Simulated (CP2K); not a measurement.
# SnH3Se (SMILES [SeH][SnH2]): GFN2-xTB, part 2 of 2

CP2K 2026.2.

## Step 3: The singlet anion

File job.inp:

```
&GLOBAL
 PROJECT job
 RUN_TYPE ENERGY_FORCE
 PRINT_LEVEL MEDIUM
&END GLOBAL

&FORCE_EVAL
 METHOD QS
 &DFT
  CHARGE -1
  &QS
   METHOD XTB
   EPS_DEFAULT 1.0E-10
   &XTB
    GFN_TYPE TBLITE
    &TBLITE
     METHOD GFN2
    &END TBLITE
    CHECK_ATOMIC_CHARGES F
   &END XTB
  &END QS
  ! no periodic images
  &POISSON
   PERIODIC NONE
   POISSON_SOLVER ANALYTIC
  &END POISSON
  ! SCF settings
  &SCF
   SCF_GUESS ATOMIC
   EPS_SCF 1.0E-07
   MAX_SCF 150
   ADDED_MOS 4
   &DIAGONALIZATION
    ALGORITHM STANDARD
   &END DIAGONALIZATION
   &MIXING
    METHOD DIRECT_P_MIXING
    ALPHA 0.4
   &END MIXING
   &SMEAR ON
    METHOD FERMI_DIRAC
    ELECTRONIC_TEMPERATURE [K] 300
   &END SMEAR
  &END SCF
  &PRINT
   &MOMENTS
    PERIODIC F
    REFERENCE COM
    MAX_MOMENT 1
   &END MOMENTS
   &MO ON
    ENERGIES T
    OCCUPATION_NUMBERS T
    NDIGITS 6
    &EACH
     QS_SCF 0
    &END EACH
    ADD_LAST NUMERIC
   &END MO
   &HIRSHFELD OFF
   &END HIRSHFELD
  &END PRINT
 &END DFT
 &SUBSYS
  ! vacuum box
  &CELL
   ABC 12.7 14.1 11.9
   PERIODIC NONE
  &END CELL
  &COORD
   Se     1.009200    -0.943500     1.084400
   Sn     0.052500     0.454000    -0.809900
   H      0.054300    -2.031300     0.835000
   H     -1.669100     0.397200    -0.687400
   H      0.603000     2.050000    -0.463300
  &END COORD
  &TOPOLOGY
   &CENTER_COORDINATES
   &END CENTER_COORDINATES
  &END TOPOLOGY
 &END SUBSYS
 ! extra output
 &PRINT
  &FORCES ON
  &END FORCES
 &END PRINT
&END FORCE_EVAL
```

Run with:

```bash
OMP_NUM_THREADS=1 cp2k.psmp -i job.inp > job.out 2>&1
```

Log:

```text
CP2K| version string:                                       CP2K version 2026.2
 CP2K| Input file name                                                   job.inp

 GLOBAL| Basis set file name                                           BASIS_SET
 GLOBAL| Potential file name                                           POTENTIAL
 GLOBAL| Coordinate file name                                      __STD_INPUT__
 GLOBAL| Method name                                                        CP2K
 GLOBAL| Project name                                                        job
 GLOBAL| Run type                                                   ENERGY_FORCE
 GLOBAL| FFT library                                                       FFTW3
 GLOBAL| Diagonalization library                                       ScaLAPACK
 GLOBAL| Global print level                                               MEDIUM
 GLOBAL| Total number of message passing processes                             1
 GLOBAL| Number of threads for this process                                    1
 GLOBAL| CPU model name                                                  UNKNOWN

 CELL| Volume [angstrom^3]:                                          2130.933000
 CELL| Vector a [angstrom]:      12.700     0.000     0.000   |a| =    12.700000
 CELL| Vector b [angstrom]:       0.000    14.100     0.000   |b| =    14.100000
 CELL| Vector c [angstrom]:       0.000     0.000    11.900   |c| =    11.900000
 CELL| Angle (b,c), alpha [degree]:                                    90.000000
 CELL| Angle (a,c), beta  [degree]:                                    90.000000
 CELL| Angle (a,b), gamma [degree]:                                    90.000000
 CELL| Numerically orthorhombic:                                             YES
 CELL| Periodicity                                                          NONE

 GENERATE|  Preliminary Number of Bonds generated:                             0
 GENERATE|  Achieved consistency in connectivity generation.

                  #####   #####        #     #   #     #       #
                 #     # #     #      #    ##### #     #   # #####  ####
                 #     # #           #       #   ###   #       #   #    #
                 #     #  #####     #        #   #  #  #   #   #   ######
                 #   # #       #   #         #   #   # #   #   #   #
                 #    #  #     #  #          #   #  #  # # #   #    #   #
                  #### #  #####  #           #   ###   ##  #   #     ###

                                   GFN2-xTB
                                 Version 0.0
                            Johann V. Pototschnig

 xTB| Parameter file                                             xTB1_parameters
 xTB| Basis expansion STO-NG                                                   6
 xTB| Basis expansion STO-NG for Hydrogen                                      4
 xTB| Repulsive pair potential accuracy                               0.1000E-09
 xTB| Repulsive enhancement factor                                      0.000000
 xTB| Halogen interaction potential                                            T
 xTB| Halogen interaction potential cutoff radius                         20.000
 xTB| Nonbonded interactions                                                   F
 xTB| vdW potential type:                                              DFTD3(BJ)
 xTB| D3 Dispersion: Parameter                                         dftd3.dat
 xTB| Huckel constants ks kp kd                        1.850     2.250     2.000
 xTB| Huckel constants ksp k2sh                                  2.080     2.850
 xTB| Mataga-Nishimoto exponent                                            2.000
 xTB| Repulsion potential exponent                                         1.500
 xTB| Coordination number scaling kcn(s) kcn(p) kc     0.006    -0.003    -0.005
 xTB| Electronegativity scaling                                           -0.007
 xTB| Halogen potential scaling kxr kx2                          1.300     0.440
 xTB| SCC mixer:                                                       AUTO
 xTB| tblite accuracy:                                                 1.000E+00
 xTB| tblite SCC mixer damping:                                            0.400
 xTB| tblite SCC mixer iterations:                                           250
 xTB| tblite SCC mixer memory:                                               250
 xTB| tblite SCC mixer solver:                                         GVD
 xTB| tblite SCC mixer omega0:                                         1.000E-02
 xTB| tblite SCC mixer min weight:                                     1.000E+00
 xTB| tblite SCC mixer max weight:                                     1.000E+05
 xTB| tblite SCC mixer weight factor:                                  1.000E-02

 ATOMIC KIND INFORMATION

  1. Atomic kind: Se                                    Number of atoms:       1

     Orbital Basis Set                                                 Se_STO-4G

       Number of orbital shell sets:                                           3
       Number of orbital shells:                                               3
       Number of primitive Cartesian functions:                               11
       Number of Cartesian basis functions:                                   10
       Number of spherical basis functions:                                    9
       Norm type:                                                              3

     AE Potential information for                                       Selenium
       Gaussian exponent of the core charge distribution:               1.486326
       Electronic configuration (s p d ...):                       2   4   0   0

  2. Atomic kind: Sn                                    Number of atoms:       1

     Orbital Basis Set                                                 Sn_STO-4G

       Number of orbital shell sets:                                           3
       Number of orbital shells:                                               3
       Number of primitive Cartesian functions:                               11
       Number of Cartesian basis functions:                                   10
       Number of spherical basis functions:                                    9
       Norm type:                                                              3

     AE Potential information for                                            Tin
       Gaussian exponent of the core charge distribution:               1.005986
       Electronic configuration (s p d ...):                       2   2   0   0

  3. Atomic kind: H                                     Number of atoms:       3

     Orbital Basis Set                                                 H _STO-3G

       Number of orbital shell sets:                                           1
       Number of orbital shells:                                               1
       Number of primitive Cartesian functions:                                3
       Number of Cartesian basis functions:                                    1
       Number of spherical basis functions:                                    1
       Norm type:                                                              3

     AE Potential information for                                       Hydrogen
       Gaussian exponent of the core charge distribution:              12.500000
       Electronic configuration (s p d ...):                       1   0   0   0

 MOLECULE KIND INFORMATION

 All atoms are their own molecule, skipping detailed information

 TOTAL NUMBERS AND MAXIMUM NUMBERS

  Total number of            - Atomic kinds:                                   3
                             - Atoms:                                          5
                             - Shell sets:                                     9
                             - Shells:                                         9
                             - Primitive Cartesian functions:                 31
                             - Cartesian basis functions:                     23
                             - Spherical basis functions:                     21

  Maximum angular momentum of the orbital basis functions:                     2

 MODULE QUICKSTEP: ATOMIC COORDINATES IN ANGSTROM

   Atom Kind Element         X             Y             Z       Z(eff)     Mass
      1    1 Se   34      7.689150      6.097150      6.897150   6.0000  78.9600
      2    2 Sn   50      6.732450      7.494650      5.002850   4.0000 118.7100
      3    3 H     1      6.734250      5.009350      6.647750   1.0000   1.0079
      4    3 H     1      5.010850      7.437850      5.125350   1.0000   1.0079
      5    3 H     1      7.282950      9.090650      5.349450   1.0000   1.0079

 SCF PARAMETERS         Density guess:                                    ATOMIC
                        --------------------------------------------------------
                        max_scf:                                             150
                        max_scf_history:                                       0
                        max_diis:                                              4
                        --------------------------------------------------------
                        eps_scf:                                        1.00E-07
                        eps_scf_history:                                0.00E+00
                        eps_diis:                                       1.00E-01
                        eps_eigval:                                     1.00E-05
                        --------------------------------------------------------
                        level_shift [a.u.]:                             0.000000
                        added MOs                                        14    0
                        --------------------------------------------------------
                        Mixing method:                           DIRECT_P_MIXING
                        --------------------------------------------------------
                        Smear method:                                FERMI_DIRAC
                        Electronic temperature [K]:                        300.0
                        Electronic temperature [a.u.]:                  9.50E-04
                        Accuracy threshold:                             1.00E-10
                        --------------------------------------------------------
                        No outer SCF

 PW_GRID| Information for grid number                                          1
 PW_GRID| Cutoff [a.u.]                                                      1.0
 PW_GRID| spherical cutoff:                                                   NO
 PW_GRID|   Bounds   1             -6       5                Points:          12
 PW_GRID|   Bounds   2             -6       5                Points:          12
 PW_GRID|   Bounds   3             -6       5                Points:          12
 PW_GRID| Volume element (a.u.^3)   8.322         Volume (a.u.^3)     14380.2489
 PW_GRID| Grid span                                                    FULLSPACE

 POISSON| Solver                                                        ANALYTIC
 POISSON| Periodicity                                                       NONE

 Extrapolation method: initial_guess

 Number of electrons:                                                         14
 Number of occupied orbitals:                                                  7
 Number of molecular orbitals:                                                21

 Number of orbital functions:                                                 21
 Number of independent orbital functions:                                     21

 SCF WAVEFUNCTION OPTIMIZATION

  Step     Update method      Time    Convergence         Total energy    Change
  ------------------------------------------------------------------------------
     1 TBLite/Diag 0.40E+00    0.0     0.10361377        -7.0621926591 -7.06E+00
     2 TBLite/Diag 0.40E+00    0.0     0.09689946        -7.0660104394 -3.82E-03
     3 TBLite/Diag 0.40E+00    0.0     0.02798414        -7.0699191755 -3.91E-03
     4 TBLite/Diag 0.40E+00    0.0     0.01798812        -7.0704211897 -5.02E-04
     5 TBLite/Diag 0.40E+00    0.0     0.00347665        -7.0704272610 -6.07E-06
     6 TBLite/Diag 0.40E+00    0.0     0.00068546        -7.0704272442  1.68E-08
     7 TBLite/Diag 0.40E+00    0.0     0.00045913        -7.0704277877 -5.43E-07
     8 TBLite/Diag 0.40E+00    0.0     0.00031954        -7.0704279529 -1.65E-07
     9 TBLite/Diag 0.40E+00    0.0     0.00004725        -7.0704279540 -1.09E-09
    10 TBLite/Diag 0.40E+00    0.0     0.00001452        -7.0704279544 -4.19E-10
    11 TBLite/Diag 0.40E+00    0.0     0.00000473        -7.0704279544 -1.38E-11
    12 TBLite/Diag 0.40E+00    0.0     0.00000062        -7.0704279544 -1.07E-12
    13 TBLite/Diag 0.40E+00    0.0     0.00000021        -7.0704279544 -2.09E-13
    14 TBLite/Diag 0.40E+00    0.0     0.00000011        -7.0704279544 -2.66E-14
    15 TBLite/Diag 0.40E+00    0.0     0.00000003        -7.0704279544 -8.88E-16

  *** SCF run converged in    15 steps ***

  Core Hamiltonian energy:                                     -7.17617326225034
  Repulsive potential energy:                                   0.01178819354401
  Electrostatic energy:                                         0.09772409831180
  Self-consistent dispersion energy:                           -0.00376731313559
  Non-self consistent dispersion energy:                        0.00000032910908
  Correction for halogen bonding:                               0.00000000000000
  Electronic entropic energy:                                  -0.00000000000000
  Fermi energy:                                                -0.06898818302059

  Total energy:                                                -7.07042795442104
  Total energy (extrapolated to T->0):                         -7.07042795442104

 MULLIKEN POPULATION ANALYSIS

  # Atom   Element   Kind        Atomic population                    Net charge
       1     Se         1                 6.770812                     -0.770812
       2     Sn         2                 3.913978                      0.086022
       3     H          3                 0.868901                      0.131099
       4     H          3                 1.229362                     -0.229362
       5     H          3                 1.216948                     -0.216948
 # Total charge                          14.000000                     -1.000000

 TB_DIPOLE| Dipole type                                             non-periodic
 TB_DIPOLE| Ref. Point [Bohr]      13.42268096      13.11483698      10.88246277
 TB_DIPOLE| Moment [a.u.]          -0.17240579      -0.25777733      -1.11851548
 TB_DIPOLE| Moment [Debye]         -0.43821176      -0.65520455      -2.84298251
 TB_DIPOLE| Derivative [a.u.]       0.00000000       0.00000000       0.00000000

 MO| EIGENVALUES AND OCCUPATION NUMBERS
 MO|
 MO|  Index      Eigenvalue [a.u.]        Eigenvalue [eV]             Occupation
 MO|      1              -0.572466             -15.577585               2.000000
 MO|      2              -0.540918             -14.719133               2.000000
 MO|      3              -0.302784              -8.239162               2.000000
 MO|      4              -0.253545              -6.899311               2.000000
 MO|      5              -0.238254              -6.483211               2.000000
 MO|      6              -0.215319              -5.859116               2.000000
 MO|      7              -0.174259              -4.741820               2.000000
 MO|      8              -0.035404              -0.963382               0.000000
 MO|      9               0.021816               0.593637               0.000000
 MO|     10               0.036847               1.002657               0.000000
 MO|     11               0.048308               1.314534               0.000000
 MO|     12               0.126385               3.439108               0.000000
 MO|     13               0.139759               3.803026               0.000000
 MO|     14               0.162408               4.419348               0.000000
 MO|     15               0.187541               5.103263               0.000000
 MO|     16               0.299331               8.145213               0.000000
 MO|     17               0.309532               8.422781               0.000000
 MO|     18               0.406143              11.051708               0.000000
 MO|     19               0.775379              21.099130               0.000000
 MO|     20               0.809561              22.029274               0.000000
 MO|     21               1.113508              30.300086               0.000000
 MO| Sum:                                                              14.000000
 MO| E(Fermi):           -0.068988 a.u.         -1.877264 eV
 MO| Band gap:            0.138855 a.u.          3.778438 eV

 ENERGY| Total FORCE_EVAL ( QS ) energy [hartree]             -7.070427954421039

 FORCES| Atomic forces [hartree/bohr]
 FORCES|   Atom     x               y               z               |f|
 FORCES|      1 -4.26312068E-03 -1.92847732E-02  2.58870582E-02   3.25609653E-02
 FORCES|      2  2.32042498E-02 -2.04745556E-02 -6.28590916E-02   7.00636142E-02
 FORCES|      3  9.48576948E-03  1.02313299E-02  1.02726441E-03   1.39898251E-02
 FORCES|      4 -2.44125769E-02  9.00547164E-03  1.82254236E-02   3.17685142E-02
 FORCES|      5 -4.01432172E-03  2.05225273E-02  1.77193454E-02   2.74091975E-02
 FORCES| Sum    -3.20923843E-17  1.38777878E-17  0.00000000E+00
 FORCES| Total atomic force                                       3.49644695E-17

 MEMORY| Estimated peak process memory [MiB]                                 139

 -------------------------------------------------------------------------------
 ----                             MULTIGRID INFO                            ----
 -------------------------------------------------------------------------------
 total grid count     :           650              cutoff [a.u.]            1.00

 -------------------------------------------------------------------------------
 -                                                                             -
 -                                T I M I N G                                  -
 -                                                                             -
 -------------------------------------------------------------------------------
 SUBROUTINE                       CALLS  ASD         SELF TIME        TOTAL TIME
                                MAXIMUM       AVERAGE  MAXIMUM  AVERAGE  MAXIMUM
 CP2K                                 1  1.0    0.004    0.004    0.044    0.044
 qs_forces                            1  2.0    0.000    0.000    0.035    0.035
 qs_energies                          1  3.0    0.000    0.000    0.033    0.033
 scf_env_do_scf                       1  4.0    0.000    0.000    0.028    0.028
 scf_env_do_scf_inner_loop           15  5.0    0.003    0.003    0.028    0.028
 qs_scf_new_mos                      15  6.0    0.000    0.000    0.020    0.020
 cp_dbcsr_plus_fm_fm_t               17  7.9    0.000    0.000    0.013    0.013
 calculate_dm_sparse                 16  7.0    0.000    0.000    0.012    0.012
 dbcsr_multiply_generic              17  8.9    0.001    0.001    0.010    0.010
 make_m2s                            34  9.9    0.000    0.000    0.005    0.005
 qs_init_subsys                       1  2.0    0.001    0.001    0.005    0.005
 copy_dbcsr_to_fm                    31  7.4    0.000    0.000    0.004    0.004
 rebuild_ks_matrix                   16  6.8    0.000    0.000    0.004    0.004
 build_tblite_ks_matrix              16  7.8    0.003    0.003    0.004    0.004
 dbcsr_complete_redistribute         65  9.2    0.002    0.002    0.004    0.004
 -------------------------------------------------------------------------------

 -------------------------------------------------------------------------------
```

Wall time 0.42 s (1 thread of Arm Neoverse N1, shared host); peak memory 0.14 GiB.

## Step 4: Summary of results

This closing draws on all 2 parts.

At GFN2-xTB:

| quantity | value |
| --- | --- |
| doublet SnH3Se: total energy | -6.80359 Eh |
| doublet SnH3Se: dipole moment (from atomic charges alone) | 1.52 D |
| doublet SnH3Se: HOMO energy (highest over α and β) | -10.18 eV |
| doublet SnH3Se: LUMO energy (lowest over α and β) | -9.83 eV |
| doublet SnH3Se: largest force on an atom | 1.329 eV/Å |
| singlet anion: total energy | -7.07043 Eh |
| singlet anion: HOMO energy | -4.74 eV |
| singlet anion: LUMO energy | -0.96 eV |
| singlet anion: HOMO–LUMO gap | 3.78 eV |
| singlet anion: largest force on an atom | 3.603 eV/Å |
| vertical electron affinity (to the singlet anion) | 7.261 eV |

What this shows: At fixed nuclei the extra electron is bound by 7.26 eV (701 kJ/mol). The largest force (doublet SnH3Se) is 1.33 eV/Å: the shape isn't a stationary point for this species at this level. A minimal valence basis can't be trusted even for the sign of an electron affinity. xTB total energies overstate such differences by several eV unless an empirical shift is taken off; none is applied here. The dipole (doublet SnH3Se) comes from point charges on the atoms alone, without atomic dipoles, so it is partial.
